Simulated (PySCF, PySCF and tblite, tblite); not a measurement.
**C5H6ClNO2: a path driven as rotation about a bond, and NMR exchange**

How fast is rotation about a bond in C5H6ClNO2 (`C=CO/C(=C\Cl)C(N)=O`), and when do the exchanging lines merge?

Computed with tblite 0.8.0 (tight binding) and PySCF 2.14.0 (DFT, with response routines of our own); each step states its level. Atoms count from 0 throughout.

## Step 1: The molecule as given

15 atoms, charge 0, multiplicity 1; geometry from: force field or distance geometry start.

Bonds of the start (Å): C0–C1 1.34, C0–H10 1.09, C0–H9 1.08, C1–H11 1.08, C1–O2 1.38, C3–C4 1.33, C3–C6 1.50, C4–Cl5 1.72, C4–H12 1.09, C6–N7 1.36, C6–O8 1.23, N7–H13 1.02, N7–H14 1.00, O2–C3 1.38.

## Step 2: GFN2-xTB relaxation, start minimum

What the job is given:

```
{"job": {"xc": "GFN2-xTB", "basis": "xTB", "kind": "relax"}, "charge": 0, "multiplicity": 1}
C     -1.834800    -1.004200     0.473500
C     -1.378900    -0.842800    -0.779100
O     -0.268100    -0.129700    -1.180200
C      0.358700     0.745000    -0.314600
C      0.003800     2.017100    -0.137600
Cl    -1.306900     2.770800    -0.965200
C      1.560800     0.262300     0.438700
N      1.949300    -1.011100     0.160800
O      2.174000     0.938500     1.257900
H     -1.385400    -0.541600     1.344500
H     -2.730600    -1.607600     0.650100
H     -1.843800    -1.319100    -1.627600
H      0.510900     2.710100     0.525900
H      1.443100    -1.591800    -0.507400
H      2.743500    -1.387800     0.638300
```

Launch:

```
$ OMP_NUM_THREADS=1 python ens_run.py task.json out
```

One launch serves the whole session.

The program printed:

```text
step      E/eV     max force
  0    -797.66912    1.365
  1    -797.70632    1.062
  2    -797.72847    0.320
  3    -797.73626    0.269
  4    -797.74324    0.228
  5    -797.74844    0.235
  6    -797.75146    0.192
  7    -797.75396    0.131
  8    -797.75561    0.104
  9    -797.75679    0.109
 10    -797.75820    0.110
 11    -797.75957    0.102
 12    -797.76078    0.081
 13    -797.76199    0.098
 14    -797.76323    0.095
 15    -797.76422    0.071
 16    -797.76494    0.050
 17    -797.76561    0.069
 18    -797.76639    0.093
 19    -797.76720    0.082
 20    -797.76792    0.076
 21    -797.76860    0.073
 22    -797.76938    0.096
 23    -797.77028    0.117
 24    -797.77114    0.092
 25    -797.77187    0.076
 26    -797.77251    0.069
 27    -797.77306    0.058
 28    -797.77351    0.052
 29    -797.77386    0.061
 30    -797.77419    0.069
 31    -797.77453    0.057
 32    -797.77480    0.044
 33    -797.77497    0.027
 34    -797.77508    0.026
 35    -797.77520    0.030
 36    -797.77535    0.036
 37    -797.77550    0.028
 38    -797.77561    0.027
 39    -797.77569    0.024
 40    -797.77578    0.027
 41    -797.77592    0.028
 42    -797.77609    0.031
 43    -797.77629    0.038
 44    -797.77654    0.046
 45    -797.77690    0.056
 46    -797.77750    0.075
 47    -797.77835    0.075
 48    -797.77923    0.060
 49    -797.77981    0.060
 50    -797.78023    0.050
 51    -797.78069    0.051
 52    -797.78121    0.058
 53    -797.78173    0.054
 54    -797.78221    0.074
 55    -797.78274    0.075
 56    -797.78343    0.080
 57    -797.78472    0.089
 58    -797.78617    0.100
 59    -797.78780    0.108
 60    -797.78918    0.169
 61    -797.78976    0.195
 62    -797.79210    0.116
 63    -797.79418    0.080
 64    -797.79710    0.106
 65    -797.79852    0.135
 66    -797.79973    0.130
 67    -797.80110    0.103
 68    -797.80198    0.101
 69    -797.80304    0.072
 70    -797.80394    0.067
 71    -797.80457    0.084
 72    -797.80508    0.087
 73    -797.80562    0.057
 74    -797.80616    0.050
 75    -797.80672    0.063
 76    -797.80736    0.070
 77    -797.80809    0.055
 78    -797.80866    0.066
 79    -797.80942    0.057
 80    -797.81025    0.069
 81    -797.81124    0.077
 82    -797.81231    0.079
 83    -797.81331    0.068
 84    -797.81409    0.070
 85    -797.81470    0.059
 86    -797.81520    0.046
 87    -797.81553    0.041
 88    -797.81576    0.045
 89    -797.81600    0.034
 90    -797.81626    0.031
 91    -797.81649    0.037
 92    -797.81664    0.036
 93    -797.81682    0.040
 94    -797.81702    0.046
 95    -797.81723    0.043
 96    -797.81743    0.031
 97    -797.81761    0.031
 98    -797.81778    0.031
 99    -797.81793    0.034
100    -797.81802    0.020
101    -797.81808    0.016
102    -797.81812    0.021
103    -797.81817    0.024
104    -797.81826    0.025
105    -797.81837    0.023
106    -797.81847    0.025
107    -797.81854    0.022
108    -797.81859    0.021
109    -797.81864    0.017
110    -797.81870    0.020
111    -797.81874    0.021
112    -797.81878    0.020
113    -797.81882    0.018
114    -797.81888    0.017
115    -797.81897    0.018
116    -797.81907    0.025
117    -797.81917    0.031
118    -797.81924    0.026
119    -797.81929    0.014
120    -797.81931    0.011
121    -797.81933    0.010
122    -797.81935    0.011
123    -797.81937    0.010
124    -797.81940    0.013
125    -797.81942    0.014
126    -797.81944    0.013
127    -797.81946    0.011
128    -797.81949    0.010
129    -797.81950    0.010
130    -797.81951    0.011
131    -797.81952    0.005
132    -797.81952    0.003
```

Gain 0.150 eV; displacement 0.44 Å root mean square.

## Step 3: Relaxed scan, rotation

What the job is given:

```
{"job": {"xc": "GFN2-xTB", "basis": "xTB", "coordinate": [["t", [3, 6, 7, 13], 0.25], ["t", [3, 6, 7, 14], 0.25], ["t", [8, 6, 7, 13], 0.25], ["t", [8, 6, 7, 14], 0.25]], "kind": "drive"}, "charge": 0, "multiplicity": 1}
C     -2.179477    -0.655059     0.332800
C     -1.424499    -0.862634    -0.730400
O     -0.123264    -0.479909    -0.915356
C      0.417703     0.533947    -0.169514
C     -0.104018     1.748426     0.027859
Cl    -1.603602     2.291985    -0.582064
C      1.782713     0.255924     0.395778
N      2.254631    -0.968430     0.089039
O      2.383003     1.062296     1.072284
H     -1.835115    -0.099342     1.187329
H     -3.179787    -1.041271     0.367472
H     -1.754792    -1.437273    -1.584723
H      0.451921     2.466114     0.610679
H      1.734354    -1.577133    -0.519000
H      3.175815    -1.229654     0.395903
```

The program printed:

```text
point  coordinate     E/eV
  0     14.700     -797.77226
  1     29.100     -797.64273
  2     43.900     -797.46093
  3     59.000     -797.26736
  4     74.600     -797.11240
  5     90.600     -797.05018
  6    106.500     -797.11302
  7    122.100     -797.26452
  8    137.200     -797.45476
  9    152.000     -797.63917
 10    166.400     -797.76996
 11    180.500     -797.81611
```

Hardware: 1 thread of Arm Neoverse V2, shared host.

The highest point is number 5, 16.7 kcal/mol above the first.

## Step 4: Nudged elastic band, leg 1

The job, as its differences from that of step 3:

```diff
@@ -1,2 +1,2 @@
-{"job": {"xc": "GFN2-xTB", "basis": "xTB", "coordinate": [["t", [3, 6, 7, 13], 0.25], ["t", [3, 6, 7, 14], 0.25], ["t", [8, 6, 7, 13], 0.25], ["t", [8, 6, 7, 14], 0.25]], "kind": "drive"}, "charge": 0, "multiplicity": 1}
+{"job": {"xc": "GFN2-xTB", "basis": "xTB", "kind": "neb"}, "charge": 0, "multiplicity": 1}
 C     -2.179477    -0.655059     0.332800
```

The program printed:

```text
image   E - E0 / eV
  0       0.0000
  1       0.2129
  2       0.6371
  3       0.7678
  4       0.3343
  5       0.0418
  6      -0.0000
```

Hardware: 1 thread of Arm Neoverse V2, shared host.

The highest point is number 3, 17.7 kcal/mol above the first.

## Step 5: Saddle search, leg 1

What the job is given:

```
{"job": {"xc": "GFN2-xTB", "basis": "xTB", "kind": "saddle"}, "charge": 0, "multiplicity": 1}
C     -2.215640    -0.655716     0.386596
C     -1.498587    -0.848593    -0.706226
O     -0.217941    -0.451305    -0.952337
C      0.376248     0.533653    -0.231566
C     -0.122607     1.750275     0.047237
Cl    -1.665279     2.310094    -0.409864
C      1.773513     0.239863     0.195387
N      2.132885    -1.119595    -0.016032
O      2.505799     1.072050     0.671266
H     -1.848047    -0.105187     1.234875
H     -3.207356    -1.059711     0.458557
H     -1.858531    -1.426295    -1.546533
H      0.482635     2.456194     0.594973
H      2.965011    -1.159749    -0.599857
H      2.397897    -1.535976     0.873522
```

The program printed:

```text
step      E/eV     max force
  0    -797.05169   0.0318
  1    -797.05374   0.1777
  2    -797.05315   0.0549
  3    -797.05383   0.0350
  4    -797.05409   0.0811
  5    -797.05406   0.0063
  6    -797.05417   0.0170
  7    -797.05417   0.0000
lowest wavenumbers (cm-1): -503.3 50.7 55.5 128.9 151.1 164.7
```

Point group C1; 1 imaginary mode, 503i cm⁻¹, carried by H14, H13. Steps downhill from it reached both ends.

## Step 6: Saddle search, other pyramid

What the job is given:

```
{"job": {"xc": "GFN2-xTB", "basis": "xTB", "kind": "saddle"}, "charge": 0, "multiplicity": 1}
C     -2.183608    -0.656695     0.409138
C     -1.497543    -0.844962    -0.704686
O     -0.227084    -0.435812    -0.984592
C      0.371900     0.536999    -0.248005
C     -0.123938     1.758089     0.015700
Cl    -1.650093     2.320604    -0.486755
C      1.749386     0.227374     0.226413
N      2.132998    -1.114249    -0.045337
O      2.447575     1.037023     0.785524
H     -1.793898    -0.101998     1.244924
H     -3.169540    -1.067169     0.512141
H     -1.878203    -1.422627    -1.535366
H      0.468927     2.460198     0.581536
H      1.460760    -1.748939     0.378468
H      2.081923    -1.283644    -1.046904
```

The program printed:

```text
step      E/eV     max force
  0    -796.99506   0.8604
  1    -797.02045   0.2690
  2    -797.02415   0.1036
  3    -797.02473   0.0197
  4    -797.02480   0.0385
  5    -797.02485   0.0079
  6    -797.02486   0.0000
lowest wavenumbers (cm-1): -462.4 51.9 63.5 133.1 151.1 169.4
```

Point group C1; 1 imaginary mode, 462i cm⁻¹, carried by H13, H14. Steps downhill from it reached both ends.

## Step 7: Shieldings, start: CAM-B3LYP/pcSseg-1

What the job is given:

```
{"job": {"kind": "nmr", "xc": "CAM-B3LYP", "basis": "pcSseg-1", "pop": false}, "charge": 0, "multiplicity": 1}
C     -2.179477    -0.655059     0.332800
C     -1.424499    -0.862634    -0.730400
O     -0.123264    -0.479909    -0.915356
C      0.417703     0.533947    -0.169514
C     -0.104018     1.748426     0.027859
Cl    -1.603602     2.291985    -0.582064
C      1.782713     0.255924     0.395778
N      2.254631    -0.968430     0.089039
O      2.383003     1.062296     1.072284
H     -1.835115    -0.099342     1.187329
H     -3.179787    -1.041271     0.367472
H     -1.754792    -1.437273    -1.584723
H      0.451921     2.466114     0.610679
H      1.734354    -1.577133    -0.519000
H      3.175815    -1.229654     0.395903
```

The program printed:

```text
coarse grid: 14008 points
cycle   1  E = -858.9898020145  dE =  1.874e+00  |g| = 1.018e+00  |ddm| = 3.643e+00
cycle   2  E = -858.6820123253  dE =  3.078e-01  |g| = 1.669e+00  |ddm| = 2.683e+00
cycle   3  E = -859.1901400352  dE = -5.081e-01  |g| = 1.829e-01  |ddm| = 1.897e+00
cycle   4  E = -859.1950817691  dE = -4.942e-03  |g| = 9.266e-02  |ddm| = 1.809e-01
cycle   5  E = -859.1966325552  dE = -1.551e-03  |g| = 1.708e-02  |ddm| = 6.931e-02
cycle   6  E = -859.1966856165  dE = -5.306e-05  |g| = 8.396e-03  |ddm| = 1.834e-02
cycle   7  E = -859.1967015730  dE = -1.596e-05  |g| = 1.985e-03  |ddm| = 8.381e-03
cycle   8  E = -859.1967027464  dE = -1.173e-06  |g| = 6.048e-04  |ddm| = 3.474e-03
final grid: 133432 points
cycle   9  E = -859.2830925496  dE = -3.222e-05  |g| = 5.109e-03  |ddm| = 1.773e-02
cycle  10  E = -859.2830899202  dE =  2.629e-06  |g| = 6.585e-03  |ddm| = 7.845e-03
cycle  11  E = -859.2830979247  dE = -8.004e-06  |g| = 9.693e-04  |ddm| = 5.042e-03
cycle  12  E = -859.2830980891  dE = -1.644e-07  |g| = 2.349e-04  |ddm| = 9.219e-04
cycle  13  E = -859.2830980982  dE = -9.104e-09  |g| = 1.141e-04  |ddm| = 2.976e-04
cycle  14  E = -859.2830981006  dE = -2.456e-09  |g| = 3.288e-05  |ddm| = 1.083e-04
cycle  15  E = -859.2830981009  dE = -2.410e-10  |g| = 1.059e-05  |ddm| = 4.142e-05
converged SCF energy = -859.2830981009

GIAO shielding tensors (ppm)
atom      isotropic    diamagn.    paramagn.     s11        s22        s33       span
  0 C       81.461     257.295    -175.834    -32.384    101.812    174.955    207.339
  1 C       31.637     248.752    -217.115    -81.706     76.585    100.031    181.736
  2 O      181.553     401.668    -220.115    126.571    167.520    250.568    123.997
  3 C       31.620     255.083    -223.463    -74.102     69.215     99.749    173.851
  4 C       53.596     252.567    -198.971    -37.195     62.412    135.572    172.768
  5 Cl     725.791    1147.187    -421.396    535.348    773.921    868.104    332.755
  6 C       17.476     243.677    -226.201    -79.057     39.709     91.776    170.833
  7 N      159.542     322.987    -163.445     62.489    175.170    240.968    178.479
  8 O      -40.760     401.106    -441.866   -297.140   -171.162    346.023    643.163
  9 H       27.480      33.083      -5.603     24.064     26.514     31.862      7.798
 10 H       26.897      28.938      -2.041     24.535     26.680     29.477      4.942
 11 H       25.364      29.677      -4.314     22.194     26.545     27.352      5.159
 12 H       24.553      30.757      -6.205     19.006     24.926     29.726     10.720
 13 H       25.684      34.010      -8.327     18.722     28.301     30.028     11.306
 14 H       27.143      28.658      -1.515     22.875     22.958     35.597     12.722
```

It took 34 s on 1 thread of Arm Neoverse V2, shared host; peak memory 0.96 GiB.

In short: HOMO -8.34 eV, LUMO -0.09 eV; dipole 3.31 D.

## Step 8: Shieldings, saddle of leg 1: CAM-B3LYP/pcSseg-1

What the job is given:

```
{"job": {"kind": "nmr", "xc": "CAM-B3LYP", "basis": "pcSseg-1", "pop": false}, "charge": 0, "multiplicity": 1}
C     -2.183608    -0.656695     0.409138
C     -1.497543    -0.844962    -0.704686
O     -0.227084    -0.435812    -0.984592
C      0.371900     0.536999    -0.248005
C     -0.123938     1.758089     0.015700
Cl    -1.650093     2.320604    -0.486755
C      1.749386     0.227374     0.226413
N      2.132998    -1.114249    -0.045337
O      2.447575     1.037023     0.785524
H     -1.793898    -0.101998     1.244924
H     -3.169540    -1.067169     0.512141
H     -1.878203    -1.422627    -1.535366
H      0.468927     2.460198     0.581536
H      2.986879    -1.114823    -0.597818
H      2.366241    -1.581951     0.827183
```

The program printed:

```text
coarse grid: 14008 points
cycle   1  E = -858.9466120586  dE =  1.837e+00  |g| = 1.037e+00  |ddm| = 3.634e+00
cycle   2  E = -858.6507882812  dE =  2.958e-01  |g| = 1.672e+00  |ddm| = 2.367e+00
cycle   3  E = -859.1576414186  dE = -5.069e-01  |g| = 1.725e-01  |ddm| = 1.606e+00
cycle   4  E = -859.1621923635  dE = -4.551e-03  |g| = 8.919e-02  |ddm| = 1.981e-01
cycle   5  E = -859.1636034941  dE = -1.411e-03  |g| = 1.981e-02  |ddm| = 7.216e-02
cycle   6  E = -859.1636732642  dE = -6.977e-05  |g| = 9.502e-03  |ddm| = 2.113e-02
cycle   7  E = -859.1636939950  dE = -2.073e-05  |g| = 2.334e-03  |ddm| = 1.010e-02
cycle   8  E = -859.1636957598  dE = -1.765e-06  |g| = 8.456e-04  |ddm| = 4.615e-03
final grid: 133432 points
cycle   9  E = -859.2498995830  dE = -3.227e-05  |g| = 5.093e-03  |ddm| = 1.746e-02
cycle  10  E = -859.2498972071  dE =  2.376e-06  |g| = 6.420e-03  |ddm| = 8.128e-03
cycle  11  E = -859.2499048901  dE = -7.683e-06  |g| = 1.019e-03  |ddm| = 4.911e-03
cycle  12  E = -859.2499050667  dE = -1.766e-07  |g| = 2.298e-04  |ddm| = 8.384e-04
cycle  13  E = -859.2499050755  dE = -8.809e-09  |g| = 1.058e-04  |ddm| = 2.710e-04
cycle  14  E = -859.2499050776  dE = -2.093e-09  |g| = 3.083e-05  |ddm| = 1.076e-04
cycle  15  E = -859.2499050778  dE = -2.165e-10  |g| = 1.128e-05  |ddm| = 3.873e-05
converged SCF energy = -859.2499050778

GIAO shielding tensors (ppm)
atom      isotropic    diamagn.    paramagn.     s11        s22        s33       span
  0 C       85.712     257.419    -171.707    -24.675    106.611    175.202    199.877
  1 C       30.871     247.809    -216.938    -84.089     75.319    101.384    185.473
  2 O      165.160     398.969    -233.809     99.568    151.286    244.627    145.059
  3 C       28.235     253.461    -225.225    -76.694     61.753     99.647    176.341
  4 C       46.871     252.727    -205.856    -44.369     51.513    133.469    177.838
  5 Cl     704.748    1146.932    -442.185    508.324    747.788    858.131    349.807
  6 C       -6.382     245.561    -251.943   -106.162     11.346     75.670    181.831
  7 N      195.833     314.828    -118.995    143.790    192.205    251.504    107.714
  8 O     -254.803     402.726    -657.529   -675.330   -404.000    314.922    990.253
  9 H       27.771      33.247      -5.476     24.466     26.792     32.056      7.590
 10 H       27.063      28.902      -1.839     24.792     26.668     29.728      4.936
 11 H       25.186      29.095      -3.909     22.109     26.159     27.288      5.179
 12 H       24.366      30.948      -6.582     19.031     24.850     29.215     10.184
 13 H       29.767      27.707       2.060     25.141     25.785     38.375     13.235
 14 H       29.833      29.220       0.613     25.145     26.307     38.046     12.901
```

It took 40 s on 1 thread of Arm Neoverse V2, shared host; peak memory 1 GiB.

This run: HOMO -8.19 eV, LUMO -0.94 eV; dipole 1.27 D.

The fields below are evaluated on a grid from the run's orbitals.

Frontier orbitals at CAM-B3LYP/pcSseg-1, with the share of their density that lies nearest to each atom:

```csv
orbital,energy (eV),lies on
HOMO,-8.19,C0 27 %; O2 21 %; C1 14 %
LUMO,-0.94,"C4, C6 about 24 % each; O8 19 %; C3 12 %"
```

ELF in a plane through or near 5 of the atoms.

Ten even steps from ' ' (0.00) to '@' (0.99):
```
                                                        
                                                        
                                ::==--::                
                      ..::    ..**%%%%**::..            
                      ##%%##::::##%%@@%%++::            
              ....    **@@%%++++**::::%%**--            
          ..::====::  ..**--::####::--@@##==..          
          ::==++++--  ..**%%++==++##%%##==..            
          --====**++==**==++##--  ..::..                
              ::++==**@@::--++::  ..----::::            
          ....::==**==::--####**++**%%%%==--..          
        ++@@@@@@##**##....%%%%%%==%%--==..              
        ##@@@@@@%%%%@@==..**##++==::++==                
        ::##%%##**%%@@**  ......==####++                
                ::++##==        ..::--..                
                  ..::                                  
                                                        
                                                        
                                                        
                                                        
```
The map spans 11.5 Å across and 10.2 Å up, centred on the molecule. Atoms in the plane (x, y in Å): C1 (1.5, -0.9), C3 (-0.4, 0.5), C4 (0.1, 1.7), Cl5 (1.7, 2.2), H13 (-2.9, -1.2).

log10 of the density (e/Å³) in the same plane.

Ten even steps from '0' (-4.0) to '9' (1.7):
```
0000000000000000000000000000
0000000000000011222210000000
0000000000012223333322100000
0000000001233444555443200000
0000001222345555677654310000
0000123333456666788654320000
0000234454456787787654320000
0001345565556776666554310000
0001345566667776555543310000
0001244566677876555544321000
0001345566666777666654321000
0002456777655777797654331000
0002457777655666677654321000
0001345566554445566543210000
0000133444433233444432100000
0000012233321112233221000000
0000000011000000111100000000
0000000000000000000000000000
0000000000000000000000000000
0000000000000000000000000000
```
The map spans 11.5 Å across and 10.2 Å up, centred on the molecule. Atoms in the plane (x, y in Å): C1 (1.5, -0.9), C3 (-0.4, 0.5), C4 (0.1, 1.7), Cl5 (1.7, 2.2), H13 (-2.9, -1.2).

On the surface of density 0.002 e/bohr³ the electrostatic potential runs from -1.55 V near N7 to 1.69 V near H14.

## Step 9: Single-point energy: CAM-B3LYP/pcSseg-1

What the job is given:

```
{"job": {"kind": "sp", "xc": "CAM-B3LYP", "basis": "pcSseg-1", "pop": false}, "charge": 0, "multiplicity": 1}
C     -2.258111    -0.614967     0.412325
C     -1.547019    -0.851255    -0.675057
O     -0.240870    -0.510974    -0.902324
C      0.354468     0.507818    -0.210349
C     -0.136506     1.735449     0.005750
Cl    -1.661383     2.303733    -0.508696
C      1.758374     0.203889     0.243970
N      2.241581    -1.085910    -0.089711
O      2.419942     1.004303     0.844375
H     -1.869616    -0.064929     1.251799
H     -3.267056    -0.972469     0.484618
H     -1.920547    -1.423880    -1.512487
H      0.469461     2.450254     0.540935
H      1.641597    -1.800083     0.313994
H      2.205249    -1.216789    -1.096941
```

The program printed:

```text
coarse grid: 14008 points
cycle   1  E = -858.9425075489  dE =  1.827e+00  |g| = 1.042e+00  |ddm| = 3.629e+00
cycle   2  E = -858.6235896947  dE =  3.189e-01  |g| = 1.710e+00  |ddm| = 2.475e+00
cycle   3  E = -859.1581604619  dE = -5.346e-01  |g| = 1.646e-01  |ddm| = 1.705e+00
cycle   4  E = -859.1620068608  dE = -3.846e-03  |g| = 9.217e-02  |ddm| = 1.741e-01
cycle   5  E = -859.1635124070  dE = -1.506e-03  |g| = 1.831e-02  |ddm| = 7.319e-02
cycle   6  E = -859.1635729389  dE = -6.053e-05  |g| = 9.306e-03  |ddm| = 2.116e-02
cycle   7  E = -859.1635929448  dE = -2.001e-05  |g| = 2.447e-03  |ddm| = 1.006e-02
cycle   8  E = -859.1635947540  dE = -1.809e-06  |g| = 8.195e-04  |ddm| = 4.521e-03
final grid: 133432 points
cycle   9  E = -859.2501992443  dE = -3.211e-05  |g| = 5.154e-03  |ddm| = 1.767e-02
cycle  10  E = -859.2501966909  dE =  2.553e-06  |g| = 6.570e-03  |ddm| = 8.003e-03
cycle  11  E = -859.2502046124  dE = -7.922e-06  |g| = 9.721e-04  |ddm| = 4.866e-03
cycle  12  E = -859.2502047762  dE = -1.638e-07  |g| = 2.282e-04  |ddm| = 8.237e-04
cycle  13  E = -859.2502047849  dE = -8.675e-09  |g| = 1.057e-04  |ddm| = 2.864e-04
cycle  14  E = -859.2502047870  dE = -2.090e-09  |g| = 3.103e-05  |ddm| = 1.023e-04
cycle  15  E = -859.2502047872  dE = -2.240e-10  |g| = 1.112e-05  |ddm| = 3.996e-05
converged SCF energy = -859.2502047872
```

Run time: 17 s. Hardware: 1 thread of Arm Neoverse V2, shared host; peak memory 0.76 GiB.

This run: HOMO -8.48 eV, LUMO -0.82 eV; dipole 3.52 D.

(Continued in part 2 of 2.)
